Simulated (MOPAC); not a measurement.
# PM6 run of C2H3AlN (SMILES [CH3][Al][C]#N)

What is the adiabatic ionisation energy of C2H3AlN at PM6? 

The results are computed with MOPAC 23.2.5.

7 further runs of the same task are left out: 7 set aside as unsound or not needed.

### 1 The system as given

The species is C2H3AlN (7 atoms), meant as a doublet with charge 0. SMILES: `[CH3][Al][C]#N`. All atoms were displaced at random from a relaxed shape. The run starts from this shape.

Bond lengths: C1–Al2 1.933 Å, Al2–C3 1.957 Å, C3–N4 1.138 Å, C1–H5 1.128 Å, C1–H6 1.099 Å, C1–H7 1.079 Å. Angles: C1–Al2–C3 116.5°, Al2–C3–N4 176.8°, Al2–C1–H5 111.7°, Al2–C1–H6 111.7°, Al2–C1–H7 112.6°, H5–C1–H6 104.7°, H5–C1–H7 107.8°, H6–C1–H7 107.8°.

### 2 A structure relaxation at PM6

Contents of input.mop:

```
PM6 UHF CYCLES=300 GRADIENTS EF DISP MULLIK GNORM=0.05 AUX(PRECISION=6) T=10M THREADS=1
C2H3AlN charge 0
[CH3][Al][C]#N
C     -0.662564     0.872481    -0.379296
Al     0.924990     0.340870     0.587879
C      1.261539    -1.581781     0.722419
N      1.515365    -2.686609     0.820644
H     -0.416577     1.556722    -1.241373
H     -1.348611     1.454017     0.252359
H     -1.209902     0.029584    -0.773187
```

Launch:

```bash
$ mopac input.mop
```

input.out:

```text
MOPAC v23.2.5
PM6 CALCULATION RESULTS
[...]
 *  GNORM      - EXIT WHEN GRADIENT NORM DROPS BELOW 0.050
[...]
           Empirical Formula: C2 H3 N Al  =     7 atoms
      MOLECULAR POINT GROUP   :   Cs
[...]
 CYCLE:     1 TIME:   0.008 TIME LEFT: 10.00M  GRAD.:    70.052 HEAT:  66.72794
[...]
 CYCLE:    23 TIME:   0.004 TIME LEFT: 10.00M  GRAD.:     0.047 HEAT:  65.29435
[...]
     SCF FIELD WAS ACHIEVED
[...]
                              SUM =         65.29435 KCAL/MOL = FINAL HEAT OF FORMATION
          TOTAL ENERGY            =       -514.27228 EV
          ELECTRONIC ENERGY       =      -1328.86322 EV
          CORE-CORE REPULSION     =        814.59094 EV
          COSMO AREA              =        118.01 SQUARE ANGSTROMS
          COSMO VOLUME            =        104.70 CUBIC ANGSTROMS
          GRADIENT NORM           =          0.04734          =       0.01789 PER ATOM
          IONIZATION POTENTIAL    =          8.246910 EV
          ALPHA SOMO LUMO (EV)    =         -8.247  0.163
          BETA  SOMO LUMO (EV)    =        -11.317 -0.650
          NO. OF ALPHA ELECTRONS  =         10
          NO. OF BETA  ELECTRONS  =          9
          MOLECULAR WEIGHT        =         68.0339         POINT GROUP:  Cs
[...]
                             CARTESIAN COORDINATES
   1    C       -0.683235679     0.926094844    -0.392149649
   2   Al        0.893893000     0.302635535     0.559962439
   3    C        1.286700816    -1.587019856     0.731648847
   4    N        1.544517750    -2.700845468     0.848967271
   5    H       -0.386776312     1.593001047    -1.205486509
   6    H       -1.336945219     1.471457082     0.293267621
   7    H       -1.214650836     0.059766364    -0.798617852
           Empirical Formula: C2 H3 N Al  =     7 atoms
      MOLECULAR POINT GROUP   :   Cs
[...]
              NET ATOMIC CHARGES AND DIPOLE CONTRIBUTIONS
  ATOM NO.   TYPE          CHARGE      No. of ELECS.   s-Pop       p-Pop       d-Pop
    1          C          -0.681078        4.6811     1.11059     3.57049
    2         Al           0.544850        2.4552     1.21035     1.20840     0.03641
    3          C          -0.165066        4.1651     1.27354     2.89152
    4          N          -0.217292        5.2173     1.80198     3.41531
    5          H           0.171570        0.8284     0.82843
    6          H           0.171800        0.8282     0.82820
    7          H           0.175217        0.8248     0.82478
 DIPOLE           X         Y         Z       TOTAL
 POINT-CHG.    -0.502     4.417    -0.141     4.448
 HYBRID        -0.481    -0.289    -0.307     0.640
 SUM           -0.983     4.127    -0.448     4.267
[...]
                    (S**2)  =    0.755737
[...]
 * JOB ENDED NORMALLY *
[...]
```

It took 0.14 s on 1 thread of AMD EPYC 7R13 (Zen 3), shared host.

The path in brief:

| step | energy from the first frame kept (eV) | largest force (eV/Å) |
| --- | --- | --- |
| 0 | 0.0000 | 1.8790 |
| 1 | -0.0231 | 1.3050 |
| 2 | -0.0455 | 0.3994 |
| 3 | -0.0542 | 0.3418 |
| 4 | -0.0575 | 0.2468 |
| 5 | -0.0593 | 0.1320 |
| 6 | -0.0603 | 0.0545 |
| 7 | -0.0605 | 0.0740 |
| 8 | -0.0606 | 0.0294 |
| 9 | -0.0609 | 0.0654 |
| 10 | -0.0612 | 0.0781 |
| 11 | -0.0615 | 0.0426 |
| 12 | -0.0616 | 0.0400 |
| 13 | -0.0618 | 0.0434 |
| 14 | -0.0619 | 0.0427 |
| 15 | -0.0621 | 0.0263 |
| 16 | -0.0621 | 0.0188 |
| 17 | -0.0622 | 0.0079 |
| 18 | -0.0622 | 0.0044 |
| 19 | -0.0622 | 0.0038 |
| 20 | -0.0622 | 0.0031 |
| 21 | -0.0622 | 0.0033 |
| 22 | -0.0622 | 0.0013 |

After the run. Bond lengths: C1–Al2 1.945 Å, Al2–C3 1.938 Å, C3–N4 1.149 Å, C1–H5 1.093 Å, C1–H6 1.093 Å, C1–H7 1.095 Å. Angles: C1–Al2–C3 121.4°, Al2–C3–N4 178.5°, Al2–C1–H5 109.9°, Al2–C1–H6 109.8°, Al2–C1–H7 108.8°, H5–C1–H6 108.9°, H5–C1–H7 109.8°, H6–C1–H7 109.7°.

### 3 The singlet cation: a geometry optimisation at PM6

Contents of job.mop:

```
PM6 DISP GNORM=0.05 CYCLES=300 CHARGE=1 AUX(PRECISION=9) THREADS=1
optimise of C2H3AlN

C     -0.683236 +1     0.926095 +1    -0.392150 +1
Al     0.893893 +1     0.302636 +1     0.559962 +1
C      1.286701 +1    -1.587020 +1     0.731649 +1
N      1.544518 +1    -2.700845 +1     0.848967 +1
H     -0.386776 +1     1.593001 +1    -1.205487 +1
H     -1.336945 +1     1.471457 +1     0.293268 +1
H     -1.214651 +1     0.059766 +1    -0.798618 +1
```

Launch:

```bash
$ mopac job.mop
```

job.out:

```text
MOPAC v23.2.5
PM6 CALCULATION RESULTS
[...]
 *  GNORM      - EXIT WHEN GRADIENT NORM DROPS BELOW 0.050
[...]
           Empirical Formula: C2 H3 N Al  =     7 atoms
      MOLECULAR POINT GROUP   :   Cs
[...]
 CYCLE:     1 TIME:   0.008 TIME LEFT:  2.00D  GRAD.:   103.323 HEAT:  245.2748
[...]
 CYCLE:    38 TIME:   0.004 TIME LEFT:  2.00D  GRAD.:     0.041 HEAT:  222.2457
[...]
     SCF FIELD WAS ACHIEVED
[...]
                              SUM =        222.24572 KCAL/MOL = FINAL HEAT OF FORMATION
          TOTAL ENERGY            =       -507.46623 EV
          ELECTRONIC ENERGY       =      -1309.62461 EV
          CORE-CORE REPULSION     =        802.15839 EV
          COSMO AREA              =        115.99 SQUARE ANGSTROMS
          COSMO VOLUME            =        102.05 CUBIC ANGSTROMS
          GRADIENT NORM           =          0.04128          =       0.01560 PER ATOM
          IONIZATION POTENTIAL    =         16.667216 EV
          HOMO LUMO ENERGIES (EV) =        -16.667 -5.066
          NO. OF FILLED LEVELS    =          9
          MOLECULAR WEIGHT        =         68.0339         POINT GROUP:  C3v
[...]
                             CARTESIAN COORDINATES
   1    C       -0.622349420     1.236155456    -0.353790140
   2   Al        0.380518384    -0.221664055     0.221305471
   3    C        1.381925925    -1.681015848     0.795631961
   4    N        1.997971644    -2.581081546     1.149184500
   5    H        0.025743133     2.010289867    -0.810760180
   6    H       -1.166063890     1.703981896     0.490965242
   7    H       -1.371181410     0.930336305    -1.111303748
           Empirical Formula: C2 H3 N Al  =     7 atoms
      MOLECULAR POINT GROUP   :   C3v
[...]
              NET ATOMIC CHARGES AND DIPOLE CONTRIBUTIONS
  ATOM NO.   TYPE          CHARGE      No. of ELECS.   s-Pop       p-Pop       d-Pop
    1          C          -0.680455        4.6805     1.12106     3.55940
    2         Al           1.217368        1.7826     0.91802     0.81041     0.05420
    3          C          -0.280191        4.2802     1.22362     3.05657
    4          N           0.062315        4.9377     1.79468     3.14300
    5          H           0.226992        0.7730     0.77301
    6          H           0.226997        0.7730     0.77300
    7          H           0.226973        0.7730     0.77303
 DIPOLE           X         Y         Z       TOTAL
 POINT-CHG.    -2.907     4.239    -1.667     5.403
 HYBRID        -0.125     0.185    -0.072     0.234
 SUM           -3.032     4.424    -1.739     5.638
[...]
 * JOB ENDED NORMALLY *
[...]
```

Run time: 0.18 s. Hardware: 1 thread of AMD EPYC 7R13 (Zen 3), shared host.

Step by step:

| step | energy from the first frame kept (eV) | largest force (eV/Å) |
| --- | --- | --- |
| 0 | 0.0000 | 3.4637 |
| 2 | -0.2538 | 4.5499 |
| 4 | -0.4386 | 0.6605 |
| 6 | -0.5277 | 1.0594 |
| 8 | -0.6470 | 1.2571 |
| 10 | -0.8033 | 0.9007 |
| 12 | -0.9006 | 1.2644 |
| 14 | -0.9366 | 1.0674 |
| 16 | -0.9691 | 0.8914 |
| 18 | -0.9862 | 0.2094 |
| 20 | -0.9919 | 0.1669 |
| 22 | -0.9943 | 0.1194 |
| 24 | -0.9970 | 0.1182 |
| 26 | -0.9979 | 0.0963 |
| 28 | -0.9984 | 0.0319 |
| 30 | -0.9986 | 0.0269 |
| 32 | -0.9986 | 0.0126 |
| 34 | -0.9986 | 0.0042 |
| 36 | -0.9986 | 0.0019 |
| 37 | -0.9986 | 0.0012 |

After the run. Bond lengths: C1–Al2 1.861 Å, Al2–C3 1.861 Å, C3–N4 1.147 Å, C1–H5 1.108 Å, C1–H6 1.108 Å, C1–H7 1.108 Å. Angles: C1–Al2–C3 179.9°, Al2–C3–N4 179.9°, Al2–C1–H5 111.1°, Al2–C1–H6 111.1°, Al2–C1–H7 111.1°, H5–C1–H6 107.8°, H5–C1–H7 107.8°, H6–C1–H7 107.8°.

### 4 Outcome

Level: PM6.

```
                                                               quantity           value
                                    run 1, PM6: total energy at the end    -18.89916 Eh
                                              run 1, PM6: dipole moment          4.27 D
                                 run 1, PM6: HOMO energy (over α and β)        -8.25 eV
                                 run 1, PM6: LUMO energy (over α and β)        -0.65 eV
                                          run 1, PM6: heat of formation   65.3 kcal/mol
                                                       run 1, PM6: ⟨S²⟩           0.756
                                singlet cation: total energy at the end    -18.64904 Eh
                                            singlet cation: HOMO energy       -16.67 eV
                                            singlet cation: LUMO energy        -5.07 eV
                                          singlet cation: HOMO–LUMO gap        11.60 eV
                                      singlet cation: heat of formation  222.2 kcal/mol
adiabatic ionisation energy (to the singlet cation, no zero-point term)        6.806 eV
```

**Reading.** The adiabatic ionisation energy (to the singlet cation, no zero-point term) is 6.81 eV (657 kJ/mol). The optimisation (run 1, PM6) took 22 steps and changed the energy by -0.062 eV. Mulliken charges (run 1, PM6) run from -1.00 on C1 to +0.98 on Al2. The optimisation (singlet cation) took 37 steps and changed the energy by -0.999 eV.
